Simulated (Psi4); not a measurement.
# BLYP/6-31G(d) (spherical functions) run of C2H6AlN (SMILES CC#[N+][AlH3-])

What is the energy change on altering one bond length of C2H6AlN at BLYP/6-31G* (spherical functions)? 

Program for the calculation: Psi4 1.11.

13 further runs of the same task are left out: 10 that didn't finish, 3 set aside as unsound or not needed.

## Step 1: Starting point

C2H6AlN has 10 atoms, charge 0, and is taken as a singlet. SMILES: `CC#[N+][AlH3-]`. Geometry: relaxed at PBE0-D4/def2-TZVP.

Bond lengths: C1–C2 1.442 Å, C2–N3 1.143 Å, N3–Al4 2.024 Å, C1–H5 1.091 Å, C1–H6 1.091 Å, C1–H7 1.091 Å, Al4–H8 1.600 Å, Al4–H9 1.600 Å, Al4–H10 1.600 Å. Some angles: C1–C2–N3 180.0°, C2–N3–Al4 179.8°, C2–C1–H5 109.6°, C2–C1–H6 109.7°, C2–C1–H7 109.6°, N3–Al4–H8 99.2°, N3–Al4–H9 99.2°, N3–Al4–H10 99.2°, H5–C1–H6 109.3°, H5–C1–H7 109.3°.

## Step 2: Energy and forces at BLYP/6-31G(d) (spherical functions)

Input file calc.in:

```
memory 2200 MB

molecule {
  C     -0.999500     1.544300    -1.216600
  C     -0.344500     0.533500    -0.424400
  N      0.175300    -0.267700     0.204000
  Al     1.099600    -1.682300     1.317900
  H     -1.498900     2.258500    -0.560000
  H     -1.738400     1.077100    -1.869700
  H     -0.261100     2.069000    -1.825000
  H      0.538100    -2.991100     0.588600
  H      0.491000    -1.317100     2.752000
  H      2.621300    -1.275300     1.036200
  symmetry c1
  no_reorient
  no_com
}

set basis 6-31G*
set puream true
set e_convergence 1e-09
set d_convergence 1e-08
set scf_type pk
set dft_radial_points 99
set dft_spherical_points 590

result, w = gradient("blyp", return_wfn=True)
oeprop(w, "QUADRUPOLE", "WIBERG_LOWDIN_INDICES", "LOWDIN_CHARGES", title="BLYP")
```

Started as:

```console
$ psi4 -n 1 calc.in calc.out
```

calc.out:

```text
[...]
  Running in c1 symmetry.
[...]
  Nuclear repulsion =  131.584283528494694
[...]
  Multiplicity = 1
[...]
  Nalpha       = 19
  Nbeta        = 19
[...]
    Number of basis functions: 72
[...]
   @RKS iter   1:  -376.54412093106350   -3.70856e-01   1.13793e-02 DIIS/ADIIS
[...]
   @RKS iter  11:  -376.89915626940990   -9.54969e-12   6.41543e-09 DIIS
[...]
    Orbital Energies [Eh]
    ---------------------
    Doubly Occupied:
       1A    -55.386882     2A    -14.088636     3A    -10.030797
       4A    -10.005192     5A     -3.876347     6A     -2.490341
       7A     -2.484021     8A     -2.484019     9A     -0.889017
      10A     -0.747317    11A     -0.510048    12A     -0.455067
      13A     -0.455049    14A     -0.447300    15A     -0.352033
      16A     -0.352029    17A     -0.291658    18A     -0.211975
      19A     -0.211966
[...]
  @RKS Final Energy:  -376.89915626940990
   => Energetics <=
    Nuclear Repulsion Energy =            131.5842835284946943
    One-Electron Energy =                -777.8042164187373828
    Two-Electron Energy =                 307.8481851038402510
    DFT Exchange-Correlation Energy =     -38.5274084830074415
    Empirical Dispersion Energy =           0.0000000000000000
    VV10 Nonlocal Energy =                  0.0000000000000000
    Total Energy =                       -376.8991562694099002
[...]
  -Total Gradient:
     Atom            X                  Y                   Z
    ------   -----------------  -----------------  -----------------
       1        0.001568049888    -0.002355159810     0.001924088144
       2        0.019344396584    -0.029798202660     0.023372370240
       3       -0.024067637993     0.037053793212    -0.029080106619
       4       -0.001147193442     0.001751029710    -0.001379016004
       5        0.003796092414    -0.005502640156    -0.003221446962
       6        0.005239735874     0.001795192825     0.004855977976
       7       -0.003857567637    -0.004325953047     0.004598668557
       8        0.000825637403     0.002320297592     0.001073501254
       9        0.000895954503    -0.000436927263    -0.002479231212
      10       -0.002595882886    -0.000503052934     0.000336450030
[...]
 Multipole Moments:
 ------------------------------------------------------------------------------------
     Multipole            Electronic (a.u.)      Nuclear  (a.u.)        Total (a.u.)
 ------------------------------------------------------------------------------------
 L = 1.  Multiply by 2.5417464519 to convert [e a0] to [Debye]
 Dipole X            :        -15.8307242           14.3806268           -1.4500973
 Dipole Y            :         23.8765989          -21.6485135            2.2280854
 Dipole Z            :        -18.4496648           16.6991318           -1.7505330
 Magnitude           :                                                    3.1830037
 L = 2.  Multiply by 1.3450342976 to convert [e a0^2] to [Debye ang]
 Quadrupole XX       :       -152.9174621          126.3389563          -26.5785058
 Quadrupole XY       :        164.6970868         -164.7604014           -0.0633146
[...]
```

Run time: 14 s. Hardware: 1 thread of Intel Xeon 6975P-C (Granite Rapids), shared host; peak memory 1.2 GiB.

## Step 3: The distorted shape: a single-point energy at BLYP/6-31G(d) (spherical functions)

Input file input.in:

```
memory 2200 MB

molecule molecule1 {
  0 1
  C     -1.110281     1.465580    -1.125322
  C     -0.455281     0.454780    -0.333122
  N      0.064519    -0.346420     0.295278
  Al     0.988819    -1.761020     1.409178
  H     -1.609681     2.179780    -0.468722
  H     -1.849181     0.998380    -1.778422
  H     -0.261100     2.069000    -1.825000
  H      0.427319    -3.069820     0.679878
  H      0.380219    -1.395820     2.843278
  H      2.510519    -1.354020     1.127478
  units angstrom
  symmetry c1
  no_reorient
  no_com
}

set {
  puream true
  e_convergence 1e-09
  d_convergence 1e-08
  scf_type pk
  dft_radial_points 99
  dft_spherical_points 590
}

e_tot, wfn = energy('blyp/6-31G*', return_wfn=True)
oeprop(wfn, 'QUADRUPOLE', 'LOWDIN_CHARGES', 'DIPOLE', title='BLYP')
print_variables()
```

Started as:

```console
$ psi4 -i input.in -o input.out -n 1
```

input.out:

```text
[...]
  Running in c1 symmetry.
[...]
  Nuclear repulsion =  131.009592753373141
[...]
  Multiplicity = 1
[...]
  Nalpha       = 19
  Nbeta        = 19
[...]
    Number of basis functions: 72
[...]
   @RKS iter   1:  -376.53237581710079   -4.04084e-01   1.12989e-02 ADIIS/DIIS
[...]
   @RKS iter  12:  -376.88905066858632   -9.09495e-13   2.18740e-09 DIIS
[...]
    Orbital Energies [Eh]
    ---------------------
    Doubly Occupied:
       1A    -55.387062     2A    -14.088768     3A    -10.031038
       4A    -10.018121     5A     -3.876523     6A     -2.490514
       7A     -2.484202     8A     -2.484193     9A     -0.889050
      10A     -0.739822    11A     -0.506105    12A     -0.455123
      13A     -0.447876    14A     -0.435864    15A     -0.352088
      16A     -0.348258    17A     -0.291835    18A     -0.212210
      19A     -0.212095
[...]
  @RKS Final Energy:  -376.88905066858632
   => Energetics <=
    Nuclear Repulsion Energy =            131.0095927533731412
    One-Electron Energy =                -776.7072935829273774
    Two-Electron Energy =                 307.2857296484208973
    DFT Exchange-Correlation Energy =     -38.4770794874529543
    Empirical Dispersion Energy =           0.0000000000000000
    VV10 Nonlocal Energy =                  0.0000000000000000
    Total Energy =                       -376.8890506685863215
[...]
 Multipole Moments:
 ------------------------------------------------------------------------------------
     Multipole            Electronic (a.u.)      Nuclear  (a.u.)        Total (a.u.)
 ------------------------------------------------------------------------------------
 L = 1.  Multiply by 2.5417464519 to convert [e a0] to [Debye]
 Dipole X            :         -8.0802479            6.6348341           -1.4454138
 Dipole Y            :         29.3734458          -27.1526054            2.2208404
 Dipole Z            :        -24.8253639           23.0812774           -1.7440865
 Magnitude           :                                                    3.1722532
 L = 2.  Multiply by 1.3450342976 to convert [e a0^2] to [Debye ang]
 Quadrupole XX       :       -147.6798114          121.7328734          -25.9469381
 Quadrupole XY       :        160.1956409         -160.4702598           -0.2746189
[...]
```

Run time: 12 s. Hardware: 1 thread of Intel Xeon 6975P-C (Granite Rapids), shared host; peak memory 1.2 GiB.

## Step 4: Outcome

Level: BLYP/6-31G* (spherical functions).

| quantity | value |
| --- | --- |
| first shape: total energy | -376.89916 Eh |
| first shape: dipole moment | 8.09 D |
| first shape: HOMO energy | -5.77 eV |
| first shape: LUMO energy | -1.47 eV |
| first shape: HOMO–LUMO gap | 4.30 eV |
| first shape: largest force on an atom | 2.720 eV/Å |
| distorted shape: total energy | -376.88905 Eh |
| distorted shape: dipole moment | 8.06 D |
| distorted shape: HOMO energy | -5.77 eV |
| distorted shape: LUMO energy | -1.74 eV |
| distorted shape: HOMO–LUMO gap | 4.03 eV |
| energy change with the C1–H7 bond stretched from 1.091 to 1.255 Å | 0.275 eV |

What this shows: With the C1–H7 bond stretched from 1.091 to 1.255 Å the energy rises by 0.27 eV (26.5 kJ/mol). The first shape isn't relaxed at this level, so the change isn't measured from a minimum. The largest force (first shape) is 2.72 eV/Å: the shape isn't a stationary point for this species at this level.
